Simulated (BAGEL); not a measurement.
# B3LYP/cc-pVDZ (density fitting with qzvpp-jkfit) run of C2H4O2Si (SMILES C1=CO[SiH2]O1)

Aim: the energy change on altering one bond length of C2H4O2Si at B3LYP/cc-pVDZ (density fitting with qzvpp-jkfit), from 2 runs. 

The results are computed with BAGEL 1.2.2.

16 further runs of the same task are left out: 16 set aside as unsound or not needed.

## (1) Starting point

The species is C2H4O2Si (9 atoms), meant as a singlet with charge 0. SMILES: `C1=CO[SiH2]O1`. The coordinates come from a GFN2-xTB relaxation.

Bond lengths: C1–C2 1.325 Å, C2–O3 1.368 Å, O3–Si4 1.657 Å, C1–O5 1.369 Å, Si4–O5 1.657 Å, C1–H6 1.072 Å, C2–H7 1.072 Å, Si4–H8 1.454 Å, Si4–H9 1.454 Å. Some angles: C1–C2–O3 113.7°, C2–C1–O5 113.7°, C2–O3–Si4 109.2°, O3–Si4–O5 94.1°, C1–O5–Si4 109.2°, C1–C2–H7 129.5°, O3–C2–H7 116.8°, C2–C1–H6 129.5°, O5–C1–H6 116.8°, O3–Si4–H8 110.8°.

## (2) The energy at B3LYP/cc-pVDZ (density fitting with qzvpp-jkfit)

job.json

```json
{ "bagel": [

{
  "title": "molecule",
  "basis": "cc-pvdz.json",
  "df_basis": "qzvpp-jkfit",
  "angstrom": true,
  "geometry": [
    { "atom": "C", "xyz": [       0.373560,       1.089810,      -0.479510 ] },
    { "atom": "C", "xyz": [       1.102730,       0.422090,       0.402540 ] },
    { "atom": "O", "xyz": [       0.530910,      -0.750840,       0.814740 ] },
    { "atom": "Si", "xyz": [      -0.924820,      -0.947080,       0.048140 ] },
    { "atom": "O", "xyz": [      -0.804560,       0.471240,      -0.800470 ] },
    { "atom": "H", "xyz": [       0.575200,       2.024760,      -0.963670 ] },
    { "atom": "H", "xyz": [       2.055620,       0.669670,       0.826730 ] },
    { "atom": "H", "xyz": [      -0.886430,      -2.090700,      -0.848530 ] },
    { "atom": "H", "xyz": [      -2.022210,      -0.888960,       1.000040 ] }
  ]
},

{
  "title": "ks",
  "xc_func": "b3lyp"
},

{
  "title": "print",
  "file": "orbitals.molden",
  "orbitals": true
}

]}
```

The basis set cc-pVDZ is read from a file made from the Basis Set Exchange's data (not shown).

Command:

```sh
BAGEL_NUM_THREADS=1 BAGEL job.json > job.out
```

Output:

```text
* using 1 threads per process

  ===============================================================
  ===============================================================

  *** Geometry ***

  { "atom" : "C", "xyz" : [      0.705926,      2.059442,     -0.906143 ] },
  { "atom" : "C", "xyz" : [      2.083858,      0.797635,      0.760690 ] },
  { "atom" : "O", "xyz" : [      1.003274,     -1.418882,      1.539635 ] },
  { "atom" : "Si", "xyz" : [     -1.747657,     -1.789722,      0.090971 ] },
  { "atom" : "O", "xyz" : [     -1.520398,      0.890515,     -1.512669 ] },
  { "atom" : "H", "xyz" : [      1.086970,      3.826242,     -1.821072 ] },
  { "atom" : "H", "xyz" : [      3.884559,      1.265493,      1.562293 ] },
  { "atom" : "H", "xyz" : [     -1.675110,     -3.950850,     -1.603489 ] },
  { "atom" : "H", "xyz" : [     -3.821423,     -1.679891,      1.889802 ] },

  Number of auxiliary basis functions:      504

  Since a DF basis is specified, we compute 2- and 3-index integrals:
    o Being stored without compression. Storage requirement is 0.036 GB

  Number of basis functions:       94
  Number of electrons      :       46

    * METHOD: MOLECULE                             0.28

  *** Kohn-Sham DFT ***

    * Removing 18032 points whose weight is below 1.00e-10
    * Grid points: 116122

  === Nuclear Repulsion ===
   236.5934516921

       - DIIS with orbital gradients will be used.

  === KS iteration (b3lyp / cc-pvdz.json) ===
      0       -486.11162109          0.12177001           0.44
      1       -466.40717349          0.19000715           0.43
      2       -481.36507201          0.16032417           0.44
      3       -511.97398409          0.08491109           0.44
      4       -505.90798389          0.10680556           0.44
      5       -518.35697871          0.01631254           0.44
      6       -518.48049834          0.01201053           0.44
      7       -518.59656057          0.00209746           0.43
      8       -518.59931980          0.00038152           0.44
      9       -518.59931516          0.00041425           0.44
     10       -518.59942988          0.00011724           0.44
     11       -518.59943992          0.00001106           0.44
     12       -518.59943999          0.00000479           0.44
     13       -518.59944000          0.00000122           0.43
     14       -518.59944001          0.00000090           0.44
     15       -518.59944001          0.00000013           0.44
     16       -518.59944001          0.00000009           0.44
     17       -518.59944001          0.00000003           0.44
     18       -518.59944001          0.00000001           0.44
    * SCF iteration converged.

    * Permanent dipole moment:
           (    0.037490,     0.038724,    -0.002246) a.u.

    * METHOD: KS                                   9.12

    * METHOD: PRINT                                0.02

  ===============================================================
```

Wall time 9.6 s (1 thread of Arm Neoverse V1, shared host); peak memory 0.51 GiB.

## (3) The distorted shape at the same level

input.json

```json
{ "bagel": [

{
  "title": "molecule",
  "basis": "cc-pvdz.json",
  "df_basis": "qzvpp-jkfit",
  "angstrom": true,
  "geometry": [
    { "atom": "C", "xyz": [      -0.769864,       0.792725,      -0.988518 ] },
    { "atom": "C", "xyz": [      -0.040694,       0.125005,      -0.106468 ] },
    { "atom": "O", "xyz": [      -0.612514,      -1.047925,       0.305732 ] },
    { "atom": "Si", "xyz": [      -2.068244,      -1.244165,      -0.460868 ] },
    { "atom": "O", "xyz": [      -1.947984,       0.174155,      -1.309478 ] },
    { "atom": "H", "xyz": [      -0.568224,       1.727675,      -1.472678 ] },
    { "atom": "H", "xyz": [       2.055620,       0.669670,       0.826730 ] },
    { "atom": "H", "xyz": [      -2.029854,      -2.387785,      -1.357538 ] },
    { "atom": "H", "xyz": [      -3.165634,      -1.186045,       0.491032 ] }
  ]
},

{ "title": "ks", "xc_func": "b3lyp" },

{ "title": "print", "file": "orbitals.molden", "orbitals": true }

]}
```

The basis set cc-pVDZ is read from a file made from the Basis Set Exchange's data (not shown).

Command:

```sh
BAGEL_NUM_THREADS=1 BAGEL input.json > input.out
```

Output:

```text
* using 1 threads per process

  ===============================================================
  ===============================================================

  *** Geometry ***

  { "atom" : "C", "xyz" : [     -1.454832,      1.498033,     -1.868028 ] },
  { "atom" : "C", "xyz" : [     -0.076901,      0.236225,     -0.201195 ] },
  { "atom" : "O", "xyz" : [     -1.157484,     -1.980291,      0.577750 ] },
  { "atom" : "Si", "xyz" : [     -3.908415,     -2.351131,     -0.870914 ] },
  { "atom" : "O", "xyz" : [     -3.681156,      0.329105,     -2.474555 ] },
  { "atom" : "H", "xyz" : [     -1.073788,      3.264833,     -2.782958 ] },
  { "atom" : "H", "xyz" : [      3.884559,      1.265493,      1.562293 ] },
  { "atom" : "H", "xyz" : [     -3.835868,     -4.512260,     -2.565375 ] },
  { "atom" : "H", "xyz" : [     -5.982181,     -2.241300,      0.927916 ] },

  Number of auxiliary basis functions:      504

  Since a DF basis is specified, we compute 2- and 3-index integrals:
    o Being stored without compression. Storage requirement is 0.036 GB

  Number of basis functions:       94
  Number of electrons      :       46

    * METHOD: MOLECULE                             0.28

  *** Kohn-Sham DFT ***

    * Removing 16989 points whose weight is below 1.00e-10
    * Grid points: 117165

  === Nuclear Repulsion ===
   232.7235321609

       - DIIS with orbital gradients will be used.

  === KS iteration (b3lyp / cc-pvdz.json) ===
      0       -486.56010082          0.12006518           0.45
      1       -466.41119374          0.16502527           0.44
      2       -483.80388130          0.15958846           0.44
      3       -516.46473664          0.04444559           0.43
      4       -515.81103965          0.05295008           0.44
      5       -518.11146222          0.01560439           0.43
      6       -518.10707580          0.01708422           0.44
      7       -518.39682970          0.00455792           0.44
      8       -518.40502639          0.00276408           0.44
      9       -518.41271575          0.00055207           0.44
     10       -518.41292533          0.00027054           0.44
     11       -518.41295984          0.00013456           0.44
     12       -518.41297345          0.00007981           0.44
     13       -518.41297963          0.00002555           0.44
     14       -518.41297972          0.00001963           0.43
     15       -518.41298007          0.00000095           0.44
     16       -518.41298007          0.00000107           0.44
     17       -518.41298007          0.00000037           0.44
     18       -518.41298007          0.00000020           0.45
     19       -518.41298007          0.00000003           0.44
     20       -518.41298007          0.00000003           0.43
     21       -518.41298007          0.00000002           0.44
     22       -518.41298007          0.00000001           0.43
    * SCF iteration converged.

    * Permanent dipole moment:
           (    0.483190,     0.226231,     0.149407) a.u.

    * METHOD: KS                                  10.87

    * METHOD: PRINT                                0.02

  ===============================================================
```

It took 11 s on 1 thread of Arm Neoverse V1, shared host; peak memory 0.51 GiB.

## (4) What came out

Level: B3LYP/cc-pVDZ (density fitting with qzvpp-jkfit).

| quantity | value |
| --- | --- |
| first shape: total energy | -518.59944 Eh |
| first shape: dipole moment | 0.14 D |
| first shape: HOMO energy | -5.69 eV |
| first shape: LUMO energy | 0.20 eV |
| first shape: HOMO–LUMO gap | 5.88 eV |
| distorted shape: total energy | -518.41298 Eh |
| distorted shape: dipole moment | 1.41 D |
| distorted shape: HOMO energy | -6.02 eV |
| distorted shape: LUMO energy | -3.87 eV |
| distorted shape: HOMO–LUMO gap | 2.15 eV |
| energy change with the C2–H7 bond stretched from 1.072 to 2.358 Å | 5.074 eV |

One bond (distorted shape) is far stretched, which a spin-restricted single reference describes badly; a broken-symmetry solution may lie lower. With the C2–H7 bond stretched from 1.072 to 2.358 Å the energy rises by 5.07 eV (490 kJ/mol). The first shape isn't relaxed at this level, so the change isn't measured from a minimum. A restricted reference can't describe the breaking bond well at this length.
